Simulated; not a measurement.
**Cl2FHSi: rigid scan of one bond length from a Python script**

How does the energy of Cl2FHSi change as one bond is stretched? Wanted for Cl2FHSi: a rigid scan of one bond length. SMILES: F[SiH](Cl)Cl.

Program: the Python package of the program. Level of theory: CAM-B3LYP/def2-SVP. These are calculated values, not measurements.

## (1) Starting point

Bond lengths: F1–Si2 1.627 Å, Si2–Cl3 2.056 Å, Si2–Cl4 1.991 Å, Si2–H5 1.497 Å. Angles: F1–Si2–Cl3 112.2°, F1–Si2–Cl4 111.5°, F1–Si2–H5 109.5°, Cl3–Si2–Cl4 106.1°, Cl3–Si2–H5 110.1°, Cl4–Si2–H5 107.3°.

No structure file is read: the coordinates are typed or built in the script.

## (2) Script

File scan_cl2fhsi.py:

```python
"""Stretching a bond of Cl2FHSi, the rest held rigid."""

import dft as az
import numpy as np

geometry_ang = [
    ("F", (0.0645, -0.7338, 1.5374)),
    ("Si", (0.1071, -0.0613, 0.0568)),
    ("Cl", (-0.5544, 1.8856, 0.0677)),
    ("Cl", (-1.0688, -1.0358, -1.2209)),
    ("H", (1.5015, -0.1284, -0.4825)),
]
cl2fhsi = az.Crystal.molecule()
for symbol, xyz in geometry_ang:
    cl2fhsi = cl2fhsi.atom(symbol, xyz)

symbols = [site.symbol for site in cl2fhsi.cartesian_sites]
start = np.array([site.position_ang for site in cl2fhsi.cartesian_sites])
axis = (start[0] - start[1]) / np.linalg.norm(start[0] - start[1])
moving = [0]
lengths, energies = [1.432, 1.497, 1.562, 1.627, 1.692, 1.757, 1.822, 1.92], []
for length in lengths:
    xyz = start.copy()
    xyz[moving] += (length - np.linalg.norm(start[0] - start[1])) * axis
    point = az.Crystal.molecule()
    for symbol, xyz in zip(symbols, xyz):
        point = point.atom(symbol, xyz.tolist())
    model = (
        point.calculation()
        .basis(gaussian="def2-SVP")
        .functional("cam_b3lyp")
        .scf(lower_state_search="standard")
    )
    report = model.run(threads=1).report
    energies.append(report["free_energy_ev"])
    print(f"r = {length:6.3f} A  E = {energies[-1]:.5f} eV  <S^2> = {abs(report['mean_field']['state']['spin_squared']):.3f}")

# quartic fit about the minimum
fit = np.polynomial.Polynomial.fit(lengths, np.array(energies) - min(energies), 4).convert()
roots = [r.real for r in fit.deriv().roots() if abs(r.imag) < 1e-9 and fit.deriv(2)(r.real) > 0]
r_e = min(roots, key=lambda r: abs(r - lengths[int(np.argmin(energies))]))
print(f"minimum of the fit at {r_e:.4f} A, force constant {fit.deriv(2)(r_e):.2f} eV/A^2")
```

## (3) The calls as engine input

The engine receives this input (first run):

```yaml
crystal:
  periodic: [false, false, false]
  atoms:
    - { symbol: F, position_ang: [0.06959947071999704, -0.6532977920376054, 1.3601634660087414] }
    - { symbol: Si, position_ang: [0.1071, -0.0613, 0.0568] }
    - { symbol: Cl, position_ang: [-0.5544, 1.8856, 0.0677] }
    - { symbol: Cl, position_ang: [-1.0688, -1.0358, -1.2209] }
    - { symbol: H, position_ang: [1.5015, -0.1284, -0.4825] }
basis:
  gaussian:
    orbitals: def2-SVP
hamiltonian:
  xc: cam_b3lyp
scf:
  lower_state_search: standard
```

## (4) Launch

On the command line:

```bash
$ python scan_cl2fhsi.py
```

Log:

```text
r =  1.432 A  E = -35647.21537 eV  <S^2> = 0.000
r =  1.497 A  E = -35647.70719 eV  <S^2> = 0.000
r =  1.562 A  E = -35647.92383 eV  <S^2> = 0.000
r =  1.627 A  E = -35647.94392 eV  <S^2> = 0.000
r =  1.692 A  E = -35647.82494 eV  <S^2> = 0.000
r =  1.757 A  E = -35647.60923 eV  <S^2> = 0.000
r =  1.822 A  E = -35647.32810 eV  <S^2> = 0.000
r =  1.920 A  E = -35646.83021 eV  <S^2> = 0.000
minimum of the fit at 1.6015 A, force constant 38.13 eV/A^2
```

It took 12 s on 1 thread of Intel Xeon Platinum 8488C (Sapphire Rapids), shared host; peak memory 0.22 GiB.

## (5) Inputs of later runs

The engine's inputs for some of the other runs:

Run 2, against run 1:

```diff
@@ -4 +4 @@
-    - { symbol: F, position_ang: [0.06959947071999704, -0.6532977920376054, 1.3601634660087414] }
+    - { symbol: F, position_ang: [0.06789728189094663, -0.680169200195737, 1.419324517189306] }
```

Run 4, against run 1:

```diff
@@ -4 +4 @@
-    - { symbol: F, position_ang: [0.06959947071999704, -0.6532977920376054, 1.3601634660087414] }
+    - { symbol: F, position_ang: [0.0644929042328458, -0.733912016512, 1.5376466195504346] }
```

Run 5, against run 1:

```diff
@@ -4 +4 @@
-    - { symbol: F, position_ang: [0.06959947071999704, -0.6532977920376054, 1.3601634660087414] }
+    - { symbol: F, position_ang: [0.06279071540379538, -0.7607834246701315, 1.596807670730999] }
```

Lines on the test bed's own set-up are left out of the output.

## (6) The engine's runs

The 8 runs, in the order started:

| run | distance (Å) | energy from run 4 (eV) | SCF cycles | CPU time (s) |
| --- | --- | --- | --- | --- |
| 1 | 1.43 | 0.7286 | 15 | 1.6 |
| 2 | 1.50 | 0.2367 | 15 | 1.4 |
| 3 | 1.56 | 0.0201 | 15 | 1.5 |
| 4 | 1.63 | 0.0000 | 15 | 1.4 |
| 5 | 1.69 | 0.1190 | 16 | 1.4 |
| 6 | 1.76 | 0.3347 | 16 | 1.4 |
| 7 | 1.82 | 0.6158 | 16 | 1.4 |
| 8 | 1.92 | 1.1137 | 15 | 1.4 |

## (7) Outcome

```
                        quantity     value
bond length at the fit's minimum  1.6015 Å
                   runs compared         8
                 range of energy  1.114 eV
      lowest point, distance (Å)      1.63
```

In words: The lowest point, at 1.63, lies inside the range. The ends stand 0.729 and 1.11 eV above it. The distance scanned is the script's pair 1, 0. Caveats:
- The rest of the molecule is held rigid at a force-field or estimated start geometry, and the basis set is modest; single-reference methods fail as a bond breaks.
- The orbitals are restricted, so S² is zero by construction.
